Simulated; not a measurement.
# HfOF2: a trial structure relaxed, part 2 of 2

Aim: relax a trial structure of HfOF2 and see where it ends.

DFT PBE, scalar-relativistic, plane waves, PAW. Earlier steps stand in the parts before.

**4. Final relaxation**

The end of the coarse run is made exact in the group found at a tolerance of 0.06 Å and reduced to its primitive cell.

Input file input.yaml:

```yaml
crystal:
  lattice:
    - [4.160156051, 0.0, 0.0]
    - [0.0, 4.160156051, 0.0]
    - [0.0, 0.0, 2.7622486108]
  atoms:
    - { symbol: Hf, position: [0.5, 0.5, 0.5] }
    - { symbol: O, position: [0.0, 0.0, 0.0] }
    - { symbol: F, position: [0.0, 0.5, 0.0] }
    - { symbol: F, position: [0.5, 0.0, 0.0] }
basis:
  ecutwfc: 420
kpoints:
  mp_grid: { grid: [12, 12, 16] }
hamiltonian:
  xc: pbe
scf:
  occupations: { method: gaussian, width: 0.1 }
output:
  forces: true
  stress: true
  eigenvalues: true
  write_density: true
  write_potential: true
  elf: true
  volumetric_format: npy
relax:
  adjacent_minimum: "off"
  f_tol: 0.01
  max_steps: 80
  cell: { stress_tol: 0.05 }
```

The run is started by

```bash
dft run input.yaml --threads 1 --pin off --max-ram 2560MiB --backend cpu --events-out ev --progress --plain --runs-dir out
```

The log of the run:

```text
Warning: RAYON_NUM_THREADS=1 ignored (pool sized by the plan → 1); use --threads N
Engine: dft, x86_64-unknown-linux-gnu
Pseudopotentials: kind: paw
Pseudopotential: Hf, paw, valence charge 26, recommended cutoff 420 eV (normal), Hf.paw
Pseudopotential: O, paw, valence charge 6, recommended cutoff 420 eV (normal), O.paw
Pseudopotential: F, paw, valence charge 7, recommended cutoff 420 eV (normal), F.paw
Functional definition: PBE
  parameter kappa = 0.804
  parameter beta = 0.06672455060314922
  exchange = pbe_x(kappa = kappa, mu = beta*pi^2/3)
  correlation = pbe_c(beta = beta)
Crystal: 4 atoms, lattice volume = 47.806 Å³
Basis set: ecut = 420 eV, 929 PW (Γ), exchange–correlation on 60×60×40 points (8 copies of the dense FFT grid, shifted against one another)
Bands: 28, of which v1, the nominal top of the filled ones, is band 23 counted from 1 (22 counted from 0)
Symmetry: 16 space group operations
Space group: P4/mmm (ITA 123), of the structure as read, at distance tolerance 3.6e-5 Å
k-points: 252 of 2304
Non-local potential: Hf, projectors of the file, l = 0: 3, l = 1: 2, l = 2: 2, l = 3: 3
Non-local potential: O, projectors of the file, l = 0: 2, l = 1: 2, l = 2: 1
Non-local potential: F, projectors of the file, l = 0: 2, l = 1: 2, l = 2: 1
PAW form: soft (Blöchl's): semilocal exchange-correlation on the pseudo side does not see the compensation charge
PAW one-centre angular grid: Hf, 590 points (default); XC on 64 Gauss nodes
PAW one-centre angular grid: O, 110 points (default); XC on 64 Gauss nodes
PAW one-centre angular grid: F, 110 points (default); XC on 64 Gauss nodes
Initial density: superposition of atomic densities (neutral atoms: chi_scale 0, normalization atom), corrected by the library's trained network
Initial wavefunctions: pseudopotential atomic-orbital guess
Functional: x = pbe(κ = 0.804, μ = 0.2195149727645171), c = pbe(β = 0.06672455060314922)
SCF iter   1: F=—  HF=-17900.409699 eV  |F-HF|=—  |Δ(HF+E_count)|=         —  Δρ=3.27e-2  dr2=7.71e-1  ethr=1.77e-3  ⟨swp⟩=4.4  Hψ=23825  notcnv=0
preconditioner: auto → Kerker (q_TF=auto, 2.711 Å⁻¹)  [metal: Δε(μ)=0.000 eV  Ē_g=15.908 eV  σ=0.100 eV  W_gap=0.00  n_scr=10 (ndim 8)  ℏωp=35.6 eV  f_vac=0.001  D(μ)=2.93/eV (n_scr^D=30)]
SCF iter   2: F=—  HF=-17900.356121 eV  |F-HF|=—  |Δ(HF+E_count)|=   5.36e-2  Δρ=1.54e-2  dr2=1.92e-1  ethr=1.68e-3  ⟨swp⟩=1.2  Hψ=9142  notcnv=0
SCF iter   3: F=—  HF=-17900.338261 eV  |F-HF|=—  |Δ(HF+E_count)|=   1.79e-2  Δρ=6.88e-3  dr2=1.28e-2  ethr=4.17e-4  ⟨swp⟩=1.3  Hψ=7077  notcnv=0
SCF iter   4: F=—  HF=-17900.338313 eV  |F-HF|=—  |Δ(HF+E_count)|=   5.12e-5  Δρ=5.84e-3  dr2=1.09e-2  ethr=2.77e-5  ⟨swp⟩=2.0  Hψ=12935  notcnv=0  defer=13
SCF iter   5: F=—  HF=-17900.337171 eV  |F-HF|=—  |Δ(HF+E_count)|=   1.14e-3  Δρ=4.01e-3  dr2=5.97e-3  ethr=2.37e-5  ⟨swp⟩=1.9  Hψ=8345  notcnv=0  defer=13
SCF iter   6: F=—  HF=-17900.336718 eV  |F-HF|=—  |Δ(HF+E_count)|=   4.52e-4  Δρ=1.28e-3  dr2=6.27e-4  ethr=1.30e-5  ⟨swp⟩=1.0  Hψ=6991  notcnv=0  defer=13
SCF iter   7: F=—  HF=-17900.336650 eV  |F-HF|=—  |Δ(HF+E_count)|=   6.82e-5  Δρ=1.25e-4  dr2=6.01e-6  ethr=1.36e-6  ⟨swp⟩=2.0  Hψ=9223  notcnv=0  defer=13
SCF iter   8: F=—  HF=-17900.336831 eV  |F-HF|=—  |Δ(HF+E_count)|=   1.80e-4  Δρ=8.50e-5  dr2=2.67e-6  ethr=1.31e-8  ⟨swp⟩=2.0  Hψ=12720  notcnv=0  defer=13
SCF iter   9: F=—  HF=-17900.336831 eV  |F-HF|=—  |Δ(HF+E_count)|=   1.89e-7  Δρ=1.60e-5  dr2=1.02e-7  ethr=5.79e-9  ⟨swp⟩=1.4  Hψ=7081  notcnv=0  defer=13
SCF iter  10: F=-17900.336831 eV  HF=-17900.336831 eV  |F-HF|=6.66e-10  |Δ(HF+E_count)|=   5.76e-9  Δρ=2.47e-6  dr2=2.93e-9  ethr=2.17e-10  ⟨swp⟩=9.1  Hψ=44509  notcnv=0
SCF 1 converged in 10 iterations: F = -17900.336831 eV  dr2 = 2.93e-9
relax step   1: F+E_penalty+E_count = -17900.33683082 eV  Δ(F+E_penalty+E_count) = +0.000e0 eV  max|allowed force component| = 1.750e-29 eV/Å  Δτ_max = 0.0000 Å  P = +0.321 GPa  Ω = 47.806 Å³  (10 SCF iters, dr2 threshold 1.00e-7 eV, accepted)
Crystal: 4 atoms, lattice volume = 48.163 Å³
Initial density: handed on by an earlier stage of this run
Initial wavefunctions: those handed on with the density
iter 1 solved again at ethr=2.52e-4 eV; its pass at ethr=3.10e-3 eV (dr2=1.16e-1 eV) is discarded
SCF iter   1: F=—  HF=-17900.344728 eV  |F-HF|=—  |Δ(HF+E_count)|=         —  Δρ=1.16e-2  dr2=1.14e-1  ethr=2.52e-4  ⟨swp⟩=1.0  Hψ=31048  notcnv=0
preconditioner: auto → Kerker (q_TF=auto, 2.707 Å⁻¹)  [metal: Δε(μ)=0.004 eV  Ē_g=15.871 eV  σ=0.100 eV  W_gap=0.02  n_scr=10 (ndim 8)  ℏωp=35.5 eV  f_vac=0.004  D(μ)=3.23/eV (n_scr^D=38)]
SCF iter   2: F=—  HF=-17900.337707 eV  |F-HF|=—  |Δ(HF+E_count)|=   7.02e-3  Δρ=5.15e-3  dr2=2.58e-2  ethr=2.49e-4  ⟨swp⟩=1.0  Hψ=7056  notcnv=0
SCF iter   3: F=—  HF=-17900.335672 eV  |F-HF|=—  |Δ(HF+E_count)|=   2.04e-3  Δρ=1.04e-3  dr2=3.21e-4  ethr=5.62e-5  ⟨swp⟩=1.0  Hψ=7056  notcnv=0
SCF iter   4: F=—  HF=-17900.335849 eV  |F-HF|=—  |Δ(HF+E_count)|=   1.77e-4  Δρ=4.05e-4  dr2=6.27e-5  ethr=6.98e-7  ⟨swp⟩=2.0  Hψ=12877  notcnv=0
SCF iter   5: F=—  HF=-17900.335800 eV  |F-HF|=—  |Δ(HF+E_count)|=   4.85e-5  Δρ=2.82e-4  dr2=5.70e-5  ethr=1.36e-7  ⟨swp⟩=2.0  Hψ=12581  notcnv=0
SCF iter   6: F=—  HF=-17900.335799 eV  |F-HF|=—  |Δ(HF+E_count)|=   1.39e-6  Δρ=8.53e-5  dr2=3.11e-6  ethr=1.24e-7  ⟨swp⟩=1.0  Hψ=7057  notcnv=0
SCF iter   7: F=—  HF=-17900.335801 eV  |F-HF|=—  |Δ(HF+E_count)|=   1.72e-6  Δρ=4.61e-5  dr2=1.12e-6  ethr=8.70e-10  ⟨swp⟩=9.3  Hψ=51713  notcnv=0
SCF iter   8: F=-17900.335801 eV  HF=-17900.335801 eV  |F-HF|=4.52e-8  |Δ(HF+E_count)|=   1.59e-7  Δρ=1.04e-5  dr2=6.70e-8  ethr=8.70e-10  ⟨swp⟩=6.4  Hψ=44761  notcnv=0
SCF 2 converged in 8 iterations: F = -17900.335801 eV  dr2 = 6.70e-8
relax step   2: F+E_penalty+E_count = -17900.33580073 eV  Δ(F+E_penalty+E_count) = +1.030e-3 eV  max|allowed force component| = 2.526e-28 eV/Å  Δτ_max = 0.0000 Å  P = -0.590 GPa  Ω = 48.163 Å³  energy of the carried Pulay correction = -1.837e-3 eV  (8 SCF iters, dr2 threshold 4.00e-7 eV, accepted)
Crystal: 4 atoms, lattice volume = 47.960 Å³
iter 1 solved again at ethr=6.51e-5 eV; its pass at ethr=3.10e-3 eV (dr2=2.99e-2 eV) is discarded
SCF iter   1: F=—  HF=-17900.339603 eV  |F-HF|=—  |Δ(HF+E_count)|=         —  Δρ=5.93e-3  dr2=3.01e-2  ethr=6.51e-5  ⟨swp⟩=1.0  Hψ=25546  notcnv=0
preconditioner: auto → Kerker (q_TF=auto, 2.709 Å⁻¹)  [metal: Δε(μ)=0.005 eV  Ē_g=15.872 eV  σ=0.100 eV  W_gap=0.03  n_scr=10 (ndim 8)  ℏωp=35.6 eV  f_vac=0.003  D(μ)=4.12/eV (n_scr^D=46)]
SCF iter   2: F=—  HF=-17900.338109 eV  |F-HF|=—  |Δ(HF+E_count)|=   1.49e-3  Δρ=2.40e-3  dr2=5.98e-3  ethr=6.51e-5  ⟨swp⟩=1.0  Hψ=7056  notcnv=0
SCF iter   3: F=—  HF=-17900.337751 eV  |F-HF|=—  |Δ(HF+E_count)|=   3.59e-4  Δρ=4.74e-4  dr2=2.63e-4  ethr=1.30e-5  ⟨swp⟩=1.0  Hψ=7056  notcnv=0
SCF iter   4: F=—  HF=-17900.337876 eV  |F-HF|=—  |Δ(HF+E_count)|=   1.26e-4  Δρ=2.57e-4  dr2=4.15e-5  ethr=5.71e-7  ⟨swp⟩=2.8  Hψ=13511  notcnv=0
SCF iter   5: F=—  HF=-17900.337873 eV  |F-HF|=—  |Δ(HF+E_count)|=   3.16e-6  Δρ=1.02e-4  dr2=4.04e-6  ethr=9.02e-8  ⟨swp⟩=2.0  Hψ=10900  notcnv=0
SCF iter   6: F=-17900.337874 eV  HF=-17900.337875 eV  |F-HF|=2.38e-7  |Δ(HF+E_count)|=   1.66e-6  Δρ=3.45e-5  dr2=3.95e-7  ethr=8.70e-10  ⟨swp⟩=6.3  Hψ=50032  notcnv=0
SCF 3 converged in 6 iterations: F = -17900.337874 eV  dr2 = 3.95e-7
relax step   3: F+E_penalty+E_count = -17900.33787444 eV  Δ(F+E_penalty+E_count) = -2.074e-3 eV  max|allowed force component| = 2.110e-29 eV/Å  Δτ_max = 0.0000 Å  P = -0.074 GPa  Ω = 47.960 Å³  energy of the carried Pulay correction = -8.202e-4 eV  (6 SCF iters, dr2 threshold 4.00e-7 eV, accepted)
[... 11 lines left out ...]
relax step   4: F+E_penalty+E_count = -17900.33797515 eV  Δ(F+E_penalty+E_count) = -1.007e-4 eV  max|allowed force component| = 1.952e-29 eV/Å  Δτ_max = 0.0000 Å  P = -0.021 GPa  Ω = 47.940 Å³  energy of the carried Pulay correction = -7.293e-4 eV  (6 SCF iters, dr2 threshold 2.64e-8 eV, accepted)
[... 11 lines left out ...]
relax step   5: F+E_penalty+E_count = -17900.33882708 eV  Δ(F+E_penalty+E_count) = -8.519e-4 eV  max|allowed force component| = 1.104e-29 eV/Å  Δτ_max = 0.0000 Å  P = +0.011 GPa  Ω = 47.940 Å³  stress off target by 1.08e-1 GPa  SCF on the basis re-selected at this cell (its energy is not comparable with the rows above)  (7 SCF iters)
[... 11 lines left out ...]
relax step   6: F+E_penalty+E_count = -17900.33880970 eV  Δ(F+E_penalty+E_count) = +1.738e-5 eV  max|allowed force component| = 1.893e-29 eV/Å  Δτ_max = 0.0000 Å  P = +0.003 GPa  Ω = 47.944 Å³  energy of the carried Pulay correction = -2.731e-5 eV  (6 SCF iters, dr2 threshold 2.91e-8 eV, accepted)
iter 1 solved again at ethr=4.24e-8 eV; its pass at ethr=3.10e-3 eV (dr2=1.95e-5 eV) is discarded
SCF iter   1: F=—  HF=-17900.338640 eV  |F-HF|=—  |Δ(HF+E_count)|=         —  Δρ=5.18e-5  dr2=1.86e-7  ethr=4.24e-8  ⟨swp⟩=3.3  Hψ=45525  notcnv=0
preconditioner: auto → Kerker (q_TF=auto, 2.710 Å⁻¹)  [metal: Δε(μ)=0.005 eV  Ē_g=15.878 eV  σ=0.100 eV  W_gap=0.03  n_scr=10 (ndim 8)  ℏωp=35.6 eV  f_vac=0.003  D(μ)=3.85/eV (n_scr^D=46)]
SCF iter   2: F=—  HF=-17900.338829 eV  |F-HF|=—  |Δ(HF+E_count)|=   1.89e-4  Δρ=2.58e-5  dr2=4.06e-8  ethr=4.05e-10  ⟨swp⟩=2.8  Hψ=13060  notcnv=0
SCF iter   3: F=—  HF=-17900.338831 eV  |F-HF|=—  |Δ(HF+E_count)|=   1.59e-6  Δρ=1.59e-5  dr2=1.72e-8  ethr=8.83e-11  ⟨swp⟩=1.0  Hψ=7056  notcnv=0
SCF iter   4: F=—  HF=-17900.338832 eV  |F-HF|=—  |Δ(HF+E_count)|=   9.40e-7  Δρ=1.21e-6  dr2=8.30e-10  ethr=3.74e-11  ⟨swp⟩=2.1  Hψ=11043  notcnv=0
SCF iter   5: F=—  HF=-17900.338832 eV  |F-HF|=—  |Δ(HF+E_count)|=  3.93e-10  Δρ=8.14e-7  dr2=2.96e-10  ethr=1.80e-12  ⟨swp⟩=2.1  Hψ=10215  notcnv=0
SCF iter   6: F=-17900.338832 eV  HF=-17900.338832 eV  |F-HF|=7.28e-12  |Δ(HF+E_count)|=  6.98e-10  Δρ=2.45e-7  dr2=3.78e-11  ethr=1.00e-12  ⟨swp⟩=4.2  Hψ=36297  notcnv=0
SCF 7 converged in 6 iterations: F = -17900.338832 eV  dr2 = 3.78e-11
relax step   7: F+E_penalty+E_count = -17900.33883159 eV  Δ(F+E_penalty+E_count) = -2.189e-5 eV  max|allowed force component| = 1.814e-29 eV/Å  Δτ_max = 0.0000 Å  P = +0.003 GPa  Ω = 47.944 Å³  stress off target by 9.14e-3 GPa  SCF on the basis re-selected at this cell (its energy is not comparable with the rows above)  (6 SCF iters)
basis re-selected at this cell: Δ(F+E_penalty+E_count) = -2.189e-5 eV, ΔP = +0.000 GPa vs the last step (what re-selecting the basis moved, of the pressure what is left beyond the Pulay correction that the steps carried, after the strain that the cell walked since its last selection, with what the two solves' SCF thresholds leave and, on support functions, any second-order correction that the steps lacked; it is no measure of the basis error at this ecutwfc). This SCF's stress stands 9.14e-3 GPa from its target on what of the cell is left free (relax.cell.stress_tol is 5.00e-2 GPa) and its largest allowed force component is 1.81e-29 eV/Å (relax.f_tol is 1.00e-2 eV/Å): within both
SCF converged after 6 iterations
Free energy (F): -17900.338832 eV
Harris-Foulkes:  -17900.338832 eV  (|F-HF|=7.28e-12)
Internal energy: -17900.319598 eV  (E = F + TS)
E sigma→0 (E₀):  -17900.329215 eV
Entropy (-TS):   -0.019234 eV (-4.808 meV/atom)
Fermi energy:    13.120130 eV
--- Per-component energies (eV) ---
  E_band       = -157.354632
  E_kinetic    = 999.599746
  E_local      = -7053.798144  (includes V_loc(G=0)·N_el)
  E_nonlocal   = -1050.462632
  E_hartree    = 3119.382793
  E_xc         = -528.594302
  E_vxc        = -558.702819  (∫ρ·V_xc dr)
  E_paw        = -7480.284210  (= ΣΔE_a)
  E_vpaw       = 1267.237153  (= ΣTr[D̂ρ^β])
  E_aug_tail   = 0.006419  (compensation charges beyond the density's cutoff)
  E_ewald      = -5906.169268
  E_smearing   = -0.019234  (= −TS)
  E_closure    = -0.000000  (closes the sum)
  Σ components = -17900.338832   (vs F -17900.338832, Δ=0.00e0)
--- Forces (eV/Å), atoms counted from 1 ---
  atom   1  Hf     0.00000000     0.00000000     0.00000000
  atom   2  O      0.00000000     0.00000000     0.00000000
  atom   3  F      0.00000000     0.00000000     0.00000000
  atom   4  F      0.00000000     0.00000000     0.00000000
  max |Σ_I F_I| component: 5.36e-29 eV/Å
--- Stress (GPa, compression-positive) ---
       -0.000254       0.000000       0.000000
        0.000000      -0.000254       0.000000
        0.000000       0.000000       0.009136
  P = ⅓ Tr σ = 0.0029 GPa (0.029 kbar)
--- Band table (eV; the first three rows and the last of 252) ---
  k-point 0: bands = ["-51.6028", "-20.3126", "-20.3126", "-19.2332", "-12.5918", "-12.0988", "-3.1535", "-1.6293", "-1.6293", "-1.5364", "-1.5235", "-1.4915", "-1.4915", "-1.3445", "4.9544", "4.9544", "6.4816", "6.4816", "7.0543", "7.3320", "9.4066", "13.1871", "13.3249", "13.4585", "13.4962", "13.4962", "13.8262", "16.1894"]
  k-point 1: bands = ["-51.5992", "-20.3069", "-20.3069", "-19.2880", "-12.5724", "-12.0888", "-3.1383", "-1.6291", "-1.6291", "-1.5363", "-1.5244", "-1.4885", "-1.4885", "-1.3508", "4.9421", "4.9421", "6.4751", "6.4751", "6.9166", "7.2217", "9.6327", "12.9843", "13.3622", "13.5025", "13.5025", "13.7317", "13.9324", "16.1134"]
  k-point 2: bands = ["-51.5890", "-20.2903", "-20.2903", "-19.4416", "-12.5180", "-12.0602", "-3.0946", "-1.6283", "-1.6283", "-1.5361", "-1.5270", "-1.4798", "-1.4798", "-1.3675", "4.9028", "4.9028", "6.4601", "6.4601", "6.5503", "6.9260", "10.2960", "12.6743", "13.4705", "13.5203", "13.5203", "14.2182", "14.2258", "15.9151"]
  k-point 251: bands = ["-51.5071", "-20.4935", "-20.1801", "-20.1801", "-12.0429", "-12.0429", "-3.4509", "-1.6268", "-1.6268", "-1.5722", "-1.5421", "-1.4682", "-1.4043", "-1.4043", "5.3238", "5.5679", "5.5679", "6.5888", "7.6423", "7.7327", "9.8630", "11.3183", "11.3183", "12.9270", "12.9270", "14.5023", "14.7025", "15.1969"]
--- Relaxed structure (5 steps of the walk, 5 accepted, 2 SCFs on fresh bases) ---
  F+E_penalty+E_count = -17900.33883159 eV   max|allowed force component| = 1.814e-29 eV/Å   (the final SCF, on the basis selected at the relaxed cell)
  cell:  # Å, volume = 47.9440 Å³
    - [4.150704418962619, 6.898787904694897e-36, 0.0]
    - [6.898787904694897e-36, 4.150704418962619, 0.0]
    - [0.0, 0.0, 2.782855599027923]
  atoms:
    - { symbol: Hf, position: [0.5, 0.5, 0.5] }
    - { symbol: O, position: [-1.695360947635213e-38, 1.9496650897804948e-37, 0.0] }
    - { symbol: F, position: [1.6331977128885884e-36, 0.5, 0.0] }
    - { symbol: F, position: [0.5, 2.2887372793075375e-37, 0.0] }
```

Run time: 2.8 min. Hardware: 1 thread of Intel Xeon at 2.70GHz, shared host; peak memory 0.58 GiB.

Relaxation path:

| step | E - E(step 1) (eV/cell) | largest force component (eV/Å) | pressure (GPa) | volume (Å³) |
| --- | --- | --- | --- | --- |
| 1 | 0.0000 | 0.0000 | 0.32 | 47.81 |
| 2 | 0.0010 | 0.0000 | -0.59 | 48.16 |
| 3 | -0.0010 | 0.0000 | -0.07 | 47.96 |
| 4 | -0.0011 | 0.0000 | -0.02 | 47.94 |
| 5 | -0.0020 | 0.0000 | 0.01 | 47.94 |
| 6 | -0.0020 | 0.0000 | 0.00 | 47.94 |
| 7 | -0.0020 | 0.0000 | 0.00 | 47.94 |

Step 1 is the start. Steps 5, 7 each repeat the geometry before them on a plane-wave basis chosen anew, so the energy can jump there without any move. The walk judges its steps with a correction for the finite basis (Pulay term) that this column leaves out, so accepted steps can climb here and lower ones be refused.

|  | before | after | change |
| --- | --- | --- | --- |
| a (Å) | 4.160 | 4.151 | -0.2 % |
| b (Å) | 4.160 | 4.151 | -0.2 % |
| c (Å) | 2.762 | 2.783 | +0.7 % |
| volume (Å³/atom) | 11.95 | 11.99 | +0.3 % |
| shortest distance (Å) | 2.080 | 2.075 | -0.2 % |
| space group (0.01 Å) | P4/mmm | P4/mmm | same |

The run keeps the 16 symmetry operations of the start, so it could not have lowered the symmetry.

Density in a lattice plane of the grid's cell (edges 4.15 and 4.15 Å, at 0.000 of the third edge), which holds O and F.

Ten even steps from ' ' (0.11 e/Å³) to '@' (13.48 e/Å³):
```
====::..          ..==**##**==..          ..::==
::::..              ::------::              ..::
..                    ......                    
                                                
                                                
                                                
....                                          ..
==--::..                                  ..::--
%%**==..                                  ..==**
@@%%++::                                  ::++%%
%%**==..                                  ..==**
==--::..                                  ..::--
....                                          ..
                                                
                                                
                                                
..                    ......                    
::::..              ::------::              ..::
====::..          ..==**##**==..          ..::==
++==--..          ::++%%@@%%++::          ..--==
```
Columns run along the first of these edges and rows up along the second, over one cell in 24 and 20 even steps from the bottom left corner. Atoms in the plane (fractional): O at (1.00, 0.00), F at (0.00, 0.50), F at (0.50, 0.00).

ELF in the same plane.

Ten even steps from '0' (0.06) to '9' (0.80):
```
578973027998789972037987
899963016999999961036999
998752003789998730025789
544310001356665310001344
100000000122222100000000
332210000011111000001223
987642001123332110024678
999974111345554311147999
789985212456665421258998
578986212456665421268987
789985212456665421258998
999974111345554311147999
987642001123332110024678
332210000011111000001223
100000000122222100000000
544310001356665310001344
998752003789998730025789
899963016999999961036999
578973027998789972037987
357974128996569982147975
```
Columns run along the first of these edges and rows up along the second, over one cell in 24 and 20 even steps from the bottom left corner. Atoms in the plane (fractional): O at (1.00, 0.00), F at (0.00, 0.50), F at (0.50, 0.00).

Both are smooth fields of the valence electrons: close to the nuclei they are not physical.

The highest ELF values outside the cores: 0.88 beside O, off the lines to its neighbours, 0.7 Å from O; 0.82 in the shell around F, 0.5 Å from F; 0.58 on the Hf–Hf line, 1.4 Å from Hf.

**5. Summary of results**

What follows sums up all 2 parts. Changes of volume or cell count from the first structure of part 1.

```
                                                              quantity                                                                      value
                                symmetry at the end (tolerance 0.05 Å)                                               space group P4/mmm (No. 123)
                                                     conventional cell  a = 4.151 Å, b = 4.151 Å, c = 2.783 Å, α = 90.00°, β = 90.00°, γ = 90.00°
                                                                volume                                                              11.99 Å³/atom
energy over the elements (uncorrected; H, N, O, F and Cl as molecules)                                                              -0.70 eV/atom
                                                       gap on the mesh                                                               none (metal)
```

In words: The space group P4/mmm (No. 123) is kept, and the volume per atom grows by 4.2 % from the first guess. A negative formation energy is needed for stability but isn't enough; other structures and compounds were not set against it here. No finished test with a distortion of lower symmetry is shown, so the end may be a saddle point. Spin-orbit coupling is left out for Hf.
